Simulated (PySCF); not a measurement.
**doublet C2H3BrO+: levels of theory compared**

Wanted: a comparison of 6 runs (U-revPBE/6-31G*, UBLYP/6-31G*, UCAM-B3LYP/6-31G*, UM06-2X/6-31G*, UPBE0/6-31G*, USVWN5/6-31G*) of doublet C2H3BrO+. Input form: a Python script.

The results are computed with PySCF 2.14.0.

3 further runs of the same task are left out: 1 that didn't finish, 2 set aside as unsound or not needed.

### 1 The system as given

The species is C2H3BrO+ (7 atoms), meant as a doublet with charge +1. As SMILES of the parent species, `CC(=O)Br`. The coordinates come from a PBE0-D4/def2-TZVP relaxation. That shape belongs to the parent species and isn't relaxed for this state.

Bond lengths: C1–C2 1.490 Å, C2–O3 1.176 Å, C2–Br4 1.977 Å, C1–H5 1.089 Å, C1–H6 1.091 Å, C1–H7 1.091 Å. Angles: C1–C2–O3 128.3°, C1–C2–Br4 111.6°, O3–C2–Br4 120.1°, C2–C1–H5 109.4°, C2–C1–H6 109.3°, C2–C1–H7 109.3°, H5–C1–H6 110.7°, H5–C1–H7 110.7°, H6–C1–H7 107.4°.

### 2 A single-point energy at U-revPBE/6-31G(d) (spherical functions) (run 1)

input.py

```python
from pyscf import gto, dft

mol = gto.Mole()
mol.atom = '''
C        0.317220       0.588950       0.223620
C       -0.346220      -0.731400       0.032370
O       -0.609500      -1.539260       0.844740
Br      -0.791980      -1.052340      -1.866800
H        0.547050       0.728270       1.279450
H       -0.343270       1.379670      -0.135480
H        1.226720       0.626100      -0.377900
'''
mol.charge = 1
mol.basis = '6-31g*'
mol.spin = 1
mol.max_memory = 1860
mol.verbose = 4
mol.build()

calc0 = dft.UKS(mol)
calc0.xc = 'revpbe'
calc0.grids.level = 5
calc0.conv_tol = 1e-10
calc0.kernel()
if not calc0.converged:
    calc0 = calc0.newton().run(calc0.mo_coeff, calc0.mo_occ)

e_final = calc0.e_tot
print('Final energy', e_final)
```

The run is started by

```sh
OMP_NUM_THREADS=1 python input.py
```

The program printed:

```text
PySCF version 2.14.0

[... 58 lines left out ...]
WARN: HOMO -0.300486343969023 >= LUMO -0.300486343969022
[... 62 lines left out ...]
SCF not converged.
SCF energy = -2726.46039147544 after 50 cycles  <S^2> = 0.75469778  2S+1 = 2.0046923
[... 58 lines left out ...]
converged SCF energy = -2726.46039147718  <S^2> = 0.75469769  2S+1 = 2.0046922
Final energy -2726.460391477179
```

It took 49 s on 1 thread of Arm Neoverse V2, shared host; peak memory 0.63 GiB.

### 3 A single-point energy at UBLYP/6-31G(d) (spherical functions) (run 2)

job.py

```python
from pyscf import gto, dft

molecule = gto.M(
    atom='''
C      0.599459     1.112954     0.422581
C     -0.654261    -1.382146     0.061170
O     -1.151788    -2.908780     1.596327
Br    -1.496625    -1.988634    -3.527741
H      1.033775     1.376231     2.417810
H     -0.648686     2.607198    -0.256020
H      2.318165     1.183158    -0.714128
''',
    basis='6-31g*',
    spin=1,
    unit='bohr',
    max_memory=1860,
    charge=1,
    verbose=3,
)

calc0 = dft.UKS(molecule)
calc0.xc = 'blyp'
calc0.conv_tol = 1e-10
calc0.grids.level = 5
calc0.kernel()
if not calc0.converged:
    calc0 = calc0.newton().run(calc0.mo_coeff, calc0.mo_occ)

energy = calc0.e_tot
print(f'total energy: {energy:.8f} hartree')
```

The run is started by

```sh
OMP_NUM_THREADS=1 python job.py
```

The program printed:

```text
WARN: HOMO -0.392148363637578 >= LUMO -0.391205128323324

converged SCF energy = -2726.70030390407  <S^2> = 0.75416724  2S+1 = 2.0041629
total energy: -2726.70030390 hartree
```

Wall time 37 s (1 thread of Arm Neoverse V2, shared host); peak memory 0.43 GiB.

Runs 3 to 5 aren't shown in full; the table further down has their settings and results.

### 4 The energy at USVWN5/6-31G(d) (spherical functions) (run 6)

calc.py

```python
from pyscf import gto, dft

mol = gto.M(
    atom='''
C      0.317220     0.588950     0.223620
C     -0.346220    -0.731400     0.032370
O     -0.609500    -1.539260     0.844740
Br    -0.791980    -1.052340    -1.866800
H      0.547050     0.728270     1.279450
H     -0.343270     1.379670    -0.135480
H      1.226720     0.626100    -0.377900
''',
    max_memory=1860,
    spin=1,
    charge=1,
    verbose=3,
    basis='6-31g*',
)

calc0 = dft.UKS(mol)
calc0.xc = 'svwn'
calc0.grids.level = 5
calc0.conv_tol = 1e-10
calc0.kernel()
if not calc0.converged:
    calc0 = calc0.newton().run(calc0.mo_coeff, calc0.mo_occ)

etot = calc0.e_tot
print('Final energy', etot)
```

The run is started by

```sh
OMP_NUM_THREADS=1 python calc.py
```

The program printed:

```text
converged SCF energy = -2721.90044794562  <S^2> = 0.75256365  2S+1 = 2.002562
Final energy -2721.9004479456207
```

Run time: 22 s. Hardware: 1 thread of Arm Neoverse V2, shared host; peak memory 0.27 GiB.

### 5 The series

```tsv
run	level	energy (Eh)	HOMO energy (eV)	LUMO energy (eV)	⟨S²⟩	wall time
1	U-revPBE/6-31G* (spherical functions)	-2726.460391	-13.98	-13.66	0.755	49 s
2	UBLYP/6-31G* (spherical functions)	-2726.700304	-13.87	-13.59	0.754	37 s
3	UCAM-B3LYP/6-31G* (spherical functions)	-2726.752733	-16.34	-11.76	0.772	80 s
4	UM06-2X/6-31G* (spherical functions)	-2726.653402	-16.26	-11.87	0.777	2.1 min
5	UPBE0/6-31G* (spherical functions)	-2726.234879	-15.09	-12.88	0.768	46 s
6	USVWN5/6-31G* (spherical functions)	-2721.900448	-14.23	-14.04	0.753	22 s
```

### 6 Results

| quantity | value |
| --- | --- |
| run 6: total energy | -2721.90045 Eh |
| run 6: HOMO energy (highest over α and β) | -14.23 eV |
| run 6: LUMO energy (lowest over α and β) | -14.04 eV |
| run 6: ⟨S²⟩ | 0.753 |

In words: Totals of different functionals can't be ranked against each other. All runs together took 6 min, the longest 2.1 min.
